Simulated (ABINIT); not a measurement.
# Al2Cl (Fm-3m) in ABINIT: a series of runs

The runs below take Al2Cl through single point, relaxation of cell and atoms, with RPBE, WC.

Program: ABINIT 10.8.3 (patched build). These are calculated values, not measurements. Logs are shortened: lines on timing, memory, paths and dates and some standing lists are left out, and cuts for length are marked. The log counts tension as positive stress, the text compression.

**1. Starting point**

Symmetry: Fm-3m, No. 225, cubic system. Conventional cell: a = 6.317 Å, b = 6.317 Å, c = 6.317 Å, α = 90.00°, β = 90.00°, γ = 90.00°. Al (site symmetry -43m) is surrounded by 4 Cl at 2.74 Å. Cl (site symmetry m-3m) is surrounded by 8 Al at 2.74 Å.

The cell was built by a generator and needn't be a form met in nature.

**2. Single point, RPBE**

run.abi

```
# Pseudopotentials
pp_dirpath "./"
pseudos "Al.upf, Cl.upf"

# Structure
acell 3*1.0 Angstrom
rprim
     0.0000000000     3.1586756100     3.1586756100
     3.1586756100     0.0000000000     3.1586756100
     3.1586756100     3.1586756100     0.0000000000
ntypat 2
znucl 13 17
natom 3
typat 1 1 2
xred
     0.2500000000     0.2500000000     0.2500000000
     0.7500000000     0.7500000000     0.7500000000
     0.0000000000     0.0000000000     0.0000000000

# Plane-wave basis
ecut 25.0

# k points
kptopt 1
ngkpt 5 5 5
nshiftk 1
shiftk 0.0 0.0 0.0

# Exchange and correlation
ixc 15

# Bands and occupations
nband 11
occopt 3
tsmear 0.00183747

# SCF cycle
nstep 100
tolvrs 1.0e-10

# Output
iomode 3
prtwf 0
prtden 0
prteig 0
prtebands 0
```

Potentials or basis: PseudoDojo NC SR PBE v0.4 stringent.

On the command line:

```bash
> abinit run.abi > log 2>&1
```

run.abo:

```text
.Version 10.8.3 of ABINIT
 Symmetries : space group Fm -3 m (#225); Bravais cF (face-center cubic)
================================================================================
 Values of the parameters that define the memory need of the present run
     intxc =       0    ionmov =       0      iscf =       7    lmnmax =       6
     lnmax =       6     mgfft =      40  mpssoang =       3    mqgrid =    3001
     natom =       3  nloc_mem =       1    nspden =       1   nspinor =       1
    nsppol =       1      nsym =      48    n1xccc =    2501    ntypat =       2
    occopt =       3   xclevel =       2
       mpw =        2573          nfft =       64000          nkpt =          10
================================================================================
================================================================================

--------------------------------------------------------------------------------
------------- Echo of variables that govern the present computation ------------
--------------------------------------------------------------------------------
 -outvars: echo values of preprocessed input variables --------
            acell      1.8897261259E+00  1.8897261259E+00  1.8897261259E+00 Bohr
              amu      2.69815390E+01  3.54527000E+01
             ecut      2.50000000E+01 Hartree
              ixc          15
         kptrlatt        5    0    0      0    5    0      0    0    5
          kptrlen      4.22074288E+01
            natom           3
            nband          11
            ngfft          40      40      40
             nkpt          10
            nstep         100
             nsym          48
           ntypat           2
           occopt           3
           prtden           0
        prtebands           0
           prteig           0
            prtwf           0
            rprim      0.0000000000E+00  3.1586756100E+00  3.1586756100E+00
                       3.1586756100E+00  0.0000000000E+00  3.1586756100E+00
                       3.1586756100E+00  3.1586756100E+00  0.0000000000E+00
          spgroup         225
           tolvrs      1.00000000E-10
           tsmear      1.83747000E-03 Hartree
            typat      1  1  2
           xangst      1.5793378050E+00  1.5793378050E+00  1.5793378050E+00
                       4.7380134150E+00  4.7380134150E+00  4.7380134150E+00
                       0.0000000000E+00  0.0000000000E+00  0.0000000000E+00
            xcart      2.9845159117E+00  2.9845159117E+00  2.9845159117E+00
                       8.9535477352E+00  8.9535477352E+00  8.9535477352E+00
                       0.0000000000E+00  0.0000000000E+00  0.0000000000E+00
             xred      2.5000000000E-01  2.5000000000E-01  2.5000000000E-01
                       7.5000000000E-01  7.5000000000E-01  7.5000000000E-01
                       0.0000000000E+00  0.0000000000E+00  0.0000000000E+00
            znucl       13.00000   17.00000

================================================================================

 chkinp: Checking input parameters for consistency.

================================================================================
== DATASET  1 ==================================================================

--- !DatasetInfo
iteration_state: {dtset: 1, }
dimensions: {natom: 3, nkpt: 10, mband: 11, nsppol: 1, nspinor: 1, nspden: 1, mpw: 2573, }
cutoff_energies: {ecut:  25.0, pawecutdg:  -1.0, }
electrons: {nelect:   1.30000000E+01, charge:   0.00000000E+00, occopt:   3.00000000E+00, tsmear:   1.83747000E-03, }
meta: {optdriver: 0, ionmov: 0, optcell: 0, iscf: 7, paral_kgb: 0, }
...

 Exchange-correlation functional for the present dataset will be:
  GGA: RPBE functional - ixc=15
  Hammer, L. B. Hansen, and J. K. Norskov, PRB 59, 7413 (1999)

 Real(R)+Recip(G) space primitive vectors, cartesian coordinates (Bohr,Bohr^-1):
 R(1)=  0.0000000  5.9690318  5.9690318  G(1)= -0.0837657  0.0837657  0.0837657
 R(2)=  5.9690318  0.0000000  5.9690318  G(2)=  0.0837657 -0.0837657  0.0837657
 R(3)=  5.9690318  5.9690318  0.0000000  G(3)=  0.0837657  0.0837657 -0.0837657
 Unit cell volume ucvol=  4.2534534E+02 bohr^3
 Angles (23,13,12)=  6.00000000E+01  6.00000000E+01  6.00000000E+01 degrees

 getcut: wavevector=  0.0000  0.0000  0.0000  ngfft=  40  40  40
         ecut(hartree)=     25.000   => boxcut(ratio)=   2.10526

--- Pseudopotential description ------------------------------------------------
- pspini: atom type   1  psp file is ./Al.upf
12 -101130 2 -1 1876                          pspcod,pspxc,lmax,lloc,mmax
     nproj     2     2     2

- pspini: atom type   2  psp file is ./Cl.upf
12 -101130 2 -1 1028                          pspcod,pspxc,lmax,lloc,mmax
     nproj     2     2     2

   2.24777489E+02                                ecore*ucvol(ha*bohr**3)
--------------------------------------------------------------------------------

================================================================================

--- !BeginCycle
iteration_state: {dtset: 1, }
solver: {iscf: 7, nstep: 100, nline: 4, wfoptalg: 0, }
tolerances: {tolvrs: 1.00E-10, }
...

     iter   Etot(hartree)      deltaE(h)  residm     vres2
 ETOT  1  -20.958264745888    -2.096E+01 4.232E-02 2.716E+01
 ETOT  2  -20.967612849136    -9.348E-03 6.725E-03 7.102E+00
 ETOT  3  -20.969327642405    -1.715E-03 1.016E-03 2.825E-01
 ETOT  4  -20.969368441834    -4.080E-05 2.414E-04 1.171E-03
 ETOT  5  -20.969368551090    -1.093E-07 8.062E-05 2.572E-04
 ETOT  6  -20.969368577591    -2.650E-08 4.291E-05 7.251E-06
 ETOT  7  -20.969368578574    -9.829E-10 1.479E-05 1.046E-07
 ETOT  8  -20.969368578591    -1.616E-11 7.411E-06 3.945E-10
 ETOT  9  -20.969368578590     1.918E-13 2.674E-06 2.095E-11

 At SCF step    9       vres2   =  2.10E-11 < tolvrs=  1.00E-10 =>converged.

 Cartesian components of stress tensor (hartree/bohr^3)
  sigma(1 1)= -3.63910051E-04  sigma(3 2)=  0.00000000E+00
  sigma(2 2)= -3.63910051E-04  sigma(3 1)=  0.00000000E+00
  sigma(3 3)= -3.63910051E-04  sigma(2 1)=  0.00000000E+00

--- !ResultsGS
iteration_state: {dtset: 1, }
comment   : Summary of ground state results
lattice_vectors:
- [  0.0000000,   5.9690318,   5.9690318, ]
- [  5.9690318,   0.0000000,   5.9690318, ]
- [  5.9690318,   5.9690318,   0.0000000, ]
lattice_lengths: [   8.44149,    8.44149,    8.44149, ]
lattice_angles: [ 60.000,  60.000,  60.000, ] # degrees, (23, 13, 12)
lattice_volume:   4.2534534E+02
convergence: {deltae:  1.918E-13, res2:  2.095E-11, residm:  2.674E-06, diffor: null, }
etotal    :  -2.09693686E+01
entropy   :   0.00000000E+00
fermie    :   1.88567856E-01
cartesian_stress_tensor: # hartree/bohr^3
- [ -3.63910051E-04,   0.00000000E+00,   0.00000000E+00, ]
- [  0.00000000E+00,  -3.63910051E-04,   0.00000000E+00, ]
- [  0.00000000E+00,   0.00000000E+00,  -3.63910051E-04, ]
pressure_GPa:   1.0707E+01
xred      :
- [  2.5000E-01,   2.5000E-01,   2.5000E-01, Al]
- [  7.5000E-01,   7.5000E-01,   7.5000E-01, Al]
- [  0.0000E+00,   0.0000E+00,   0.0000E+00, Cl]
cartesian_forces: # hartree/bohr
- [ -2.34949223E-31,  -1.76211917E-31,   2.34949223E-31, ]
- [  4.69898445E-31,   1.76211917E-31,  -4.69898445E-31, ]
- [ -2.34949223E-31,  -7.29842950E-48,   2.34949223E-31, ]
force_length_stats: {min:   3.32268377E-31, max:   6.87502536E-31, mean:   4.65291060E-31, }
...

 Integrated electronic density in atomic spheres:
 ------------------------------------------------
 Atom  Sphere_radius  Integrated_density
    1        2.00000          0.83329619
    2        2.00000          0.83329619
    3        2.00000          5.09725244
================================================================================

 ----iterations are completed or convergence reached----

 Mean square residual over all n,k,spin=   36.204E-09; max=  26.743E-07
 reduced coordinates (array xred) for    3 atoms
       0.250000000000      0.250000000000      0.250000000000
       0.750000000000      0.750000000000      0.750000000000
       0.000000000000      0.000000000000      0.000000000000
 rms dE/dt=  2.1036E-30; max dE/dt=  3.1554E-30; dE/dt below (all hartree)
    1       0.000000000000      0.000000000000      0.000000000000
    2       0.000000000000      0.000000000000     -0.000000000000
    3       0.000000000000      0.000000000000      0.000000000000

 cartesian coordinates (angstrom) at end:
    1      1.57933780500000     1.57933780500000     1.57933780500000
    2      4.73801341500000     4.73801341500000     4.73801341500000
    3      0.00000000000000     0.00000000000000     0.00000000000000

 cartesian forces (hartree/bohr) at end:
    1     -0.00000000000000    -0.00000000000000     0.00000000000000
    2      0.00000000000000     0.00000000000000    -0.00000000000000
    3     -0.00000000000000    -0.00000000000000     0.00000000000000
 frms,max,avg= 2.8372814E-31 4.6989845E-31   0.000E+00  0.000E+00  0.000E+00 h/b

 cartesian forces (eV/Angstrom) at end:
    1     -0.00000000000000    -0.00000000000000     0.00000000000000
    2      0.00000000000000     0.00000000000000    -0.00000000000000
    3     -0.00000000000000    -0.00000000000000     0.00000000000000
 frms,max,avg= 1.4589888E-29 2.4163150E-29   0.000E+00  0.000E+00  0.000E+00 e/A
 length scales=  1.889726125908  1.889726125908  1.889726125908 bohr
              =  1.000000000000  1.000000000000  1.000000000000 angstroms
 Fermi (or HOMO) energy (hartree) =   0.18857   Average Vxc (hartree)=  -0.33737
 Eigenvalues (hartree) for nkpt=  10  k points:
 kpt#   1, nband= 11, wtk=  0.00800, kpt=  0.0000  0.0000  0.0000 (reduced coord)
  -0.45801   -0.02517   -0.02200   -0.02200   -0.02200    0.19365    0.19365    0.19365
   0.22870    0.35947    0.35947
      occupation numbers for kpt#   1
   2.00000    2.00000    2.00000    2.00000    2.00000    0.11839    0.11839    0.11839
   0.00000    0.00000    0.00000
 prteigrs : prtvol=0 or 1, do not print more k-points.

--- !EnergyTerms
iteration_state     : {dtset: 1, }
comment             : Components of total free energy in Hartree
kinetic             :  7.24669819584305E+00
hartree             :  3.73929362197903E+00
xc                  : -6.57619981851054E+00
Ewald energy        : -1.65086895174702E+01
psp_core            :  5.28458802632764E-01
local_psp           : -1.24728431178144E+01
non_local_psp       :  3.07473918501991E+00
internal            : -2.09685426483204E+01
'-kT*entropy'       : -8.25930269950999E-04
total_energy        : -2.09693685785903E+01
total_energy_eV     : -5.70605587726359E+02
band_energy         : -6.70711542605231E-01
...

 Cartesian components of stress tensor (hartree/bohr^3)
  sigma(1 1)= -3.63910051E-04  sigma(3 2)=  0.00000000E+00
  sigma(2 2)= -3.63910051E-04  sigma(3 1)=  0.00000000E+00
  sigma(3 3)= -3.63910051E-04  sigma(2 1)=  0.00000000E+00

-Cartesian components of stress tensor (GPa)         [Pressure=  1.0707E+01 GPa]
- sigma(1 1)= -1.07066034E+01  sigma(3 2)=  0.00000000E+00
- sigma(2 2)= -1.07066034E+01  sigma(3 1)=  0.00000000E+00
- sigma(3 3)= -1.07066034E+01  sigma(2 1)=  0.00000000E+00

== END DATASET(S) ==============================================================
================================================================================

 -outvars: echo values of variables after computation  --------
            acell      1.8897261259E+00  1.8897261259E+00  1.8897261259E+00 Bohr
           etotal     -2.0969368579E+01
            fcart     -2.3494922268E-31 -1.7621191701E-31  2.3494922268E-31
                       4.6989844535E-31  1.7621191701E-31 -4.6989844535E-31
                      -2.3494922268E-31 -7.2984295017E-48  2.3494922268E-31
            rprim      0.0000000000E+00  3.1586756100E+00  3.1586756100E+00
                       3.1586756100E+00  0.0000000000E+00  3.1586756100E+00
                       3.1586756100E+00  3.1586756100E+00  0.0000000000E+00
           strten     -3.6391005123E-04 -3.6391005123E-04 -3.6391005123E-04
                       0.0000000000E+00  0.0000000000E+00  0.0000000000E+00
           xangst      1.5793378050E+00  1.5793378050E+00  1.5793378050E+00
                       4.7380134150E+00  4.7380134150E+00  4.7380134150E+00
                       0.0000000000E+00  0.0000000000E+00  0.0000000000E+00
             xred      2.5000000000E-01  2.5000000000E-01  2.5000000000E-01
                       7.5000000000E-01  7.5000000000E-01  7.5000000000E-01
                       0.0000000000E+00  0.0000000000E+00  0.0000000000E+00
 Calculation completed.
```

Run time: 8.1 s. Hardware: 1 thread of Arm Neoverse V2, shared host; peak memory 0.07 GiB.

Results:

| Property | Result |
| --- | --- |
| Free energy | -570.6056 eV |
| Pressure | 10.7 GPa |
| Band gap on the k mesh | none (metal or under the smearing width) |
| Valence electrons inside the program's atomic spheres | Al 0.83; Cl 5.10 |

Levels at points of the mesh, in eV from the Fermi level:
| k point | band 4 | band 5 | band 6 | band 7 | band 8 | band 9 |
| --- | --- | --- | --- | --- | --- | --- |
| (0.00, 0.00, 0.00) | -5.73 | -5.73 | 0.14 | 0.14 | 0.14 | 1.09 |

Caveat: the cutoff is short for stress, so the pressure is rough; the potentials were made for another functional, which shifts forces and pressure; an odd number of electrons without spin polarisation forces a metal; a magnetic or distorted state may lie lower.

**3. Relaxation of cell and atoms, WC**

run.abi

```
# Pseudopotentials
pp_dirpath "./"
pseudos "Al.upf, Cl.upf"

# Structure
acell 3*1.0
rprim
     0.0000000000     5.9690318194     5.9690318194
     5.9690318194     0.0000000000     5.9690318194
     5.9690318194     5.9690318194     0.0000000000
ntypat 2
znucl 13 17
natom 3
typat 1 1 2
chkprim 0
chksymtnons 0
tolsym 1.0e-6
xred
            1/4            1/4            1/4
            3/4            3/4            3/4
            0.0            0.0            0.0

# Plane-wave basis
ecut 29.0
ecutsm 0.5

# k points
kptopt 1
ngkpt 5 5 5
nshiftk 1
shiftk 0.0 0.0 0.0

# Exchange and correlation
ixc 23

# Bands and occupations
nband 11
occopt 3
tsmear 0.05 eV

# SCF cycle
nstep 80
tolvrs 1.0e-12

# Output
iomode 3
prteig 0
prtebands 0
prtwf 0
prtden 0

# Relaxation
ionmov 2
optcell 2
ntime 50
tolmxf 2.0e-5
dilatmx 1.08
```

Potentials or basis: PseudoDojo NC SR PBEsol v0.4.1 standard.

On the command line:

```bash
> abinit run.abi > log 2>&1
```

Run time: 49 s. Hardware: 1 thread of Arm Neoverse V1, shared host; peak memory 0.1 GiB.

Results (log left out):

```
Free energy                            : -570.7131 eV
Relaxed volume                         : 26.20 Å³/atom
Relaxed cell                           : a = 4.808 Å, b = 4.808 Å, c = 4.808 Å, α = 60.00°, β = 60.00°, γ = 60.00°
Space group after relaxing (to 0.05 Å) : Fm-3m (No. 225)
Energy gained by relaxing              : 113.6 meV/atom
Ionic steps                            : 3
Pressure after relaxing                : 0.0 GPa
Band gap on the k mesh                 : none (metal or under the smearing width)
```

The path:
| step | energy change (eV) | largest force (eV/Å) | pressure (GPa) | volume (Å³) |
| --- | --- | --- | --- | --- |
| 1 | 0.0000 | 0.0000 | 8.19 | 63.03 |
| 2 | -0.0761 | 0.0000 | 7.11 | 64.62 |
| 3 | -0.3408 | 0.0000 | 0.00 | 78.61 |

Final structure:
```
Al Cl
1.0
     0.00000    3.40006    3.40006
     3.40006    0.00000    3.40006
     3.40006    3.40006    0.00000
Al Cl
2 1
Direct
  0.25000 0.25000 0.25000
  0.75000 0.75000 0.75000
  0.00000 0.00000 0.00000
```

Caveat: the volume moved by over 15 %; the potentials were made for another functional, which shifts forces and pressure; an odd number of electrons without spin polarisation forces a metal; a magnetic or distorted state may lie lower.

**4. Single point, WC (cell relaxed)**

run.abi

```
# Pseudopotentials
pp_dirpath "./"
pseudos "Al.upf, Cl.upf"

# Structure
acell 4.8084075991 4.8084075991 4.8084075991 Angstrom
rprim
     0.0000000000     0.7071067812     0.7071067812
     0.7071067812     0.0000000000     0.7071067812
     0.7071067812     0.7071067812     0.0000000000
ntypat 2
znucl 13 17
natom 3
typat 1 1 2
xred
     0.2500000000     0.2500000000     0.2500000000
     0.7500000000     0.7500000000     0.7500000000
     0.0000000000     0.0000000000     0.0000000000
chkprim 0
chksymtnons 0
tolsym 1.0e-6

# Plane-wave basis
ecut 29.0

# k points
kptopt 1
ngkpt 5 5 5
nshiftk 1
shiftk 0.0 0.0 0.0

# Exchange and correlation
ixc 23

# Bands and occupations
nband 11
occopt 3
tsmear 0.05 eV

# SCF cycle
nstep 100
tolvrs 1.0e-10

# Output
iomode 3
prtwf 0
prtden 0
prteig 0
prtebands 0
```

On the command line:

```bash
> abinit run.abi > log 2>&1
```

Wall time 15 s (1 thread of Arm Neoverse V1, shared host); peak memory 0.09 GiB.

The run converged. Its results:

| Quantity | Value |
| --- | --- |
| Free energy | -570.7132 eV |
| Pressure | 0.0 GPa |
| Band gap on the k mesh | none (metal or under the smearing width) |
| Valence electrons inside the program's atomic spheres | Al 0.79; Cl 5.02 |

Levels at points of the mesh, in eV from the Fermi level:
```tsv
k point	band 4	band 5	band 6	band 7	band 8	band 9
(0.00, 0.00, 0.00)	-5.06	-5.06	-0.38	0.20	0.20	0.20
```

Caveat: the potentials were made for another functional, which shifts forces and pressure; an odd number of electrons without spin polarisation forces a metal; a magnetic or distorted state may lie lower.

**5. The runs side by side**

| task | level | potentials or basis | cell | cutoff (eV) | cell freedom (optcell) | optimiser (ionmov) | cutoff smearing ecutsm (Ha) | force stop (Ha/bohr) | gap on the mesh (eV) | pressure (GPa) |
| --- | --- | --- | --- | --- | --- | --- | --- | --- | --- | --- |
| single point | RPBE | PseudoDojo NC SR PBE v0.4 stringent | as given | 680 | - | - | - | - | none | 10.7 |
| relaxation of cell and atoms | WC | PseudoDojo NC SR PBEsol v0.4.1 standard | relaxed | 789 | 2 | 2 | 0.5 | 2e-05 | none | 0.0 |
| single point | WC | PseudoDojo NC SR PBEsol v0.4.1 standard | cell relaxed | 789 | - | - | - | - | none | 0.0 |

Alike in all rows: no spin polarisation; k mesh 5 × 5 × 5; smearing fermi-dirac 0.05 eV.

Caveats: the potentials were made for another functional, which shifts forces and pressure; an odd number of electrons without spin polarisation forces a metal; a magnetic or distorted state may lie lower; the cutoff is short for stress, so the pressure is rough (some runs); the volume moved by over 15 % (some runs).

Total energies depend on the potentials used, so only differences within one code and one set of settings carry meaning.
